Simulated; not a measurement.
Task: a ladder of methods at one geometry of AgH (charge +1), with the Python package of the program (0.2.0). Give the script and its output. Settings (for the species named): MP2, def2-SVP basis, multiplicity 2. The script varies method: mp2, ccsd, ccsd_t, ccsdt.

`agh.xyz`
```text
2

Ag    0.00000    0.00000    0.00000
H     0.00000    0.00000    1.75500
```

Script `methods_agh.py`:
```python
'''One geometry of AgH(+), method by method.'''

import argparse

import dft as az

parser = argparse.ArgumentParser(description='One geometry of AgH(+), method by method.')
parser.add_argument('--basis-set', required=True, help='basis')
parser.add_argument('--net-charge', type=int, required=True, help='electrons removed')
args = parser.parse_args()


def main() -> None:
    mol = az.Crystal.molecule_from_extxyz('agh.xyz')

    setup = (
        mol.calculation()
        .basis(gaussian=args.basis_set)
        .charge(args.net_charge)
        .spin('collinear', total=1)
    )

    methods = ['mp2', 'ccsd', 'ccsd_t', 'ccsdt']
    reports = [setup.correlation(m).run(threads=1, pin='off').report for m in methods]
    print(f'Hartree-Fock reference {reports[0]["reference_energy_ev"] / 27.211386246:.6f} Ha')
    best = reports[-1]['free_energy_ev'] - reports[-1]['reference_energy_ev']
    for method, each in zip(methods, reports):
        gained = each['free_energy_ev'] - each['reference_energy_ev']
        print(f'{method:8s} total {each["free_energy_ev"] / 27.211386246:.6f} Ha  correlation {gained:9.4f} eV  ({100 * gained / best:.1f} % of the last)')


if __name__ == '__main__':
    main()
```

`python methods_agh.py --basis-set def2-SVP --net-charge 1` gives:
```text
Hartree-Fock reference -146.345281 Ha
mp2      total -146.648981 Ha  correlation   -8.2641 eV  (99.8 % of the last)
ccsd     total -146.641453 Ha  correlation   -8.0593 eV  (97.3 % of the last)
ccsd_t   total -146.649323 Ha  correlation   -8.2734 eV  (99.9 % of the last)
ccsdt    total -146.649637 Ha  correlation   -8.2819 eV  (100.0 % of the last)
```

Caveats:
- Total energies depend on the basis set; only differences at equal settings carry meaning.
- The geometry is a force-field or estimated start, not a minimum of this method, and the basis set is short of its limit. A lower total doesn't mark the better method: functionals have no common bound, and MP2 and coupled cluster aren't variational.
- The species is open-shell (spin multiplicity 2).
- Inner cores stay frozen; a filled d shell under the valence of the heavier atoms is correlated with it.
- Timing: 27 s on 1 thread of Arm Neoverse V1, with other jobs on the host, peak memory 0.44 GiB.

(A comment or docstring line of the script was reworded after the run, the code is as it ran.)
